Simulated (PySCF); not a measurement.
# C₆H₁₀O: a tour of settings, part 2 of 2

PySCF 2.14.0. Atoms count from 0.

## Step 5: Shielding tensors: B97-D/pcSseg-1

Job settings and geometry (Å):

```
{"job": {"kind": "nmr", "xc": "B97-D", "basis": "pcSseg-1", "pop": true}, "charge": 0, "multiplicity": 1}
C      0.569109    -2.550263    -0.350295
C      1.339436    -1.599063     0.165107
C      0.953841    -0.219845     0.430231
C      1.822202     0.645055     0.950481
C     -0.457241     0.187470     0.095004
O     -0.681195     1.541800     0.403601
C     -1.986101     1.955432     0.104034
H      0.943295    -3.546734    -0.512362
H     -0.456103    -2.381684    -0.631392
H      2.363584    -1.834497     0.426109
H      2.830861     0.352562     1.189134
H      1.541454     1.663271     1.147052
H     -0.640746     0.013491    -0.979399
H     -1.162442    -0.446854     0.659542
H     -2.051368     3.006710     0.377650
H     -2.729468     1.382873     0.674839
H     -2.206115     1.842306    -0.965968
```

With the program's defaults for keys left out, this is: GIAO B97-D/pcSseg-1 NMR shielding, non-relativistic, gas phase.

Output:

```text
coarse grid: 13808 points
cycle   1  E = -309.3766218434  dE =  6.360e-01  |g| = 7.391e-01  |ddm| = 3.742e+00
cycle   2  E = -309.1095109588  dE =  2.671e-01  |g| = 1.349e+00  |ddm| = 2.335e+00
cycle   3  E = -309.4868523349  dE = -3.773e-01  |g| = 2.270e-01  |ddm| = 1.844e+00
cycle   4  E = -309.4972738372  dE = -1.042e-02  |g| = 8.424e-02  |ddm| = 2.618e-01
cycle   5  E = -309.4981518009  dE = -8.780e-04  |g| = 6.474e-02  |ddm| = 1.256e-01
cycle   6  E = -309.4993665045  dE = -1.215e-03  |g| = 6.667e-03  |ddm| = 6.284e-02
cycle   7  E = -309.4993789805  dE = -1.248e-05  |g| = 1.932e-03  |ddm| = 9.438e-03
cycle   8  E = -309.4993796366  dE = -6.561e-07  |g| = 1.098e-03  |ddm| = 2.203e-03
final grid: 132176 points
cycle   9  E = -309.5572732546  dE = -1.204e-04  |g| = 8.549e-03  |ddm| = 5.732e-02
cycle  10  E = -309.5572362802  dE =  3.697e-05  |g| = 1.428e-02  |ddm| = 2.107e-02
cycle  11  E = -309.5572885510  dE = -5.227e-05  |g| = 3.483e-03  |ddm| = 1.570e-02
cycle  12  E = -309.5572917518  dE = -3.201e-06  |g| = 4.372e-04  |ddm| = 2.822e-03
cycle  13  E = -309.5572917730  dE = -2.122e-08  |g| = 3.433e-04  |ddm| = 8.296e-04
cycle  14  E = -309.5572917994  dE = -2.641e-08  |g| = 7.095e-05  |ddm| = 3.360e-04
cycle  15  E = -309.5572918002  dE = -8.249e-10  |g| = 4.834e-05  |ddm| = 1.055e-04
cycle  16  E = -309.5572918009  dE = -6.412e-10  |g| = 5.365e-06  |ddm| = 4.622e-05
converged SCF energy = -309.5572918009

GIAO shielding tensors (ppm)
atom      isotropic    diamagn.    paramagn.     s11        s22        s33       span
  0 C       71.834     256.666    -184.832    -24.076     74.007    165.571    189.648
  1 C       42.029     250.325    -208.296    -61.443     50.070    137.459    198.902
  2 C       37.055     259.484    -222.430    -66.929     30.720    147.373    214.302
  3 C       63.941     251.780    -187.839    -28.419     61.928    158.313    186.732
  4 C      104.261     250.417    -146.156     81.177     82.642    148.964     67.787
  5 O      305.642     397.419     -91.777    289.934    297.742    329.250     39.316
  6 C      119.193     242.764    -123.571     87.938     91.659    177.982     90.044
  7 H       26.767      28.171      -1.404     25.253     25.670     29.377      4.124
  8 H       26.823      34.588      -7.765     24.753     24.982     30.735      5.982
  9 H       25.327      31.040      -5.713     23.661     23.896     28.425      4.763
 10 H       26.522      30.900      -4.377     24.126     25.952     29.489      5.362
 11 H       26.155      32.662      -6.507     23.661     23.994     30.809      7.149
 12 H       27.517      34.093      -6.576     23.973     26.958     31.619      7.646
 13 H       27.517      33.460      -5.942     23.979     26.963     31.609      7.630
 14 H       27.769      28.088      -0.319     23.930     25.609     33.768      9.838
 15 H       28.250      28.992      -0.742     24.946     25.805     33.997      9.051
 16 H       28.251      29.384      -1.133     24.944     25.808     34.000      9.056
```

It took 60 s on 1 thread of Intel Xeon Platinum 8259CL at 2.50GHz, shared host; peak memory 0.8 GiB.

Shifts follow as δ = σ(reference) − σ, with reference shieldings (ppm) from runs at the same level and on the same kind of geometry: ¹H TMS 31.85, ¹³C TMS 181.8, ¹⁷O H2O 332.1. The references are single molecules in the gas phase, so shifts against H2O, NH3, PH3, H3PO4 or CFCl3 are not on the usual liquid scales and can be off by tens of ppm. Atoms listed in one row are averaged.

| atoms | environment | σ (ppm) | δ (ppm) |
| --- | --- | --- | --- |
| C2 | fully substituted alkene carbon | 37.1 | 144.7 |
| C1 | alkene CH | 42.0 | 139.7 |
| C3 | terminal =CH2 carbon | 63.9 | 117.8 |
| C0 | terminal =CH2 carbon | 71.8 | 109.9 |
| C4 | allylic sp3 CH2 bonded to O | 104.3 | 77.5 |
| C6 | methyl carbon bonded to O | 119.2 | 62.6 |
| H9 | hydrogen on an alkene CH | 25.33 | 6.52 |
| H11 | hydrogen on a terminal =CH2 carbon | 26.15 | 5.69 |
| H10 | hydrogen on a terminal =CH2 carbon | 26.52 | 5.33 |
| H7 | hydrogen on a terminal =CH2 carbon | 26.77 | 5.08 |
| H8 | hydrogen on a terminal =CH2 carbon | 26.82 | 5.03 |
| H12, H13 | hydrogen on an allylic sp3 CH2 bonded to O | 27.52 | 4.33 |
| H14, H15, H16 | hydrogen on a methyl carbon bonded to O | 28.09 | 3.76 |
| O5 | ether oxygen | 305.6 | 26.5 |

Charges from the same density, by scheme (e):

| atoms | Mulliken | IAO | Hirshfeld | ESP fit |
| --- | --- | --- | --- | --- |
| C0 | -0.08 | -0.32 | -0.09 | -0.34 |
| C1 | -0.09 | -0.13 | -0.04 | -0.21 |
| C2 | -0.44 | 0.01 | 0.00 | 0.14 |
| C3 | 0.05 | -0.30 | -0.09 | -0.43 |
| C4 | 0.24 | -0.05 | 0.02 | 0.10 |
| O5 | -0.51 | -0.38 | -0.12 | -0.27 |
| C6 | 0.06 | -0.19 | -0.02 | -0.17 |

Mayer bond orders: C0–C1 1.92, C1–C2 1.12, C2–C3 1.90, C2–C4 1.03, C4–O5 0.94, O5–C6 0.95.

## Step 6: Results

What follows sums up all 2 parts.

| quantity | value |
| --- | --- |
| lowest singlet (wB97X-D/def2-SVPD) | 5.94 eV (209 nm), f = 0.592 |
| lowest triplet | 3.40 eV |
| surface potential, least and greatest | -1.22 V and 0.78 V |
| largest coupling of the table (PBE0/pcSseg-0) | ¹J(C,H) C3–H11, 179.4 Hz |
| ¹³C shifts against TMS (B97-D/pcSseg-1) | 144.7, 139.7, 117.8, 109.9, 77.5, 62.6 ppm |
| ¹H shifts against TMS (B97-D/pcSseg-1, means over atoms taken as alike) | 6.52, 5.69, 5.33, 5.08, 5.03, 4.33, 3.76 ppm |
| ¹⁷O shifts against H2O (B97-D/pcSseg-1) | 26.5 ppm |
| property runs in this session | 4, of which 1 failed and 0 gave unsound results |

**Reading.** Single values in the summary come from the first run of each kind that ended normally (wB97X-D/def2-SVPD; PBE0/pcSseg-0; B97-D/pcSseg-1), which need not be the best level. The lowest singlet, at 5.94 eV, is HOMO→LUMO 0.97 and is bright. The lowest triplet lies 2.53 eV below the lowest singlet (triplets in Tamm-Dancoff, singlets in full TDDFT). Of the pairs tabulated at PBE0/pcSseg-0, C3–H11 couples most strongly (179.4 Hz; Fermi contact 178.3 Hz). Couplings across rotatable bonds belong to this one conformer; where others are populated, the observed values are averages. H9 (hydrogen on an alkene CH) lies farthest downfield among hydrogen, at 6.52 ppm; attached to an sp2 carbon and in the plane of the double bond. At B97-D/pcSseg-1: The widest tensor belongs to C2: span 214 ppm, with a paramagnetic part of -222 ppm. Couplings from bases without tight functions are rough.
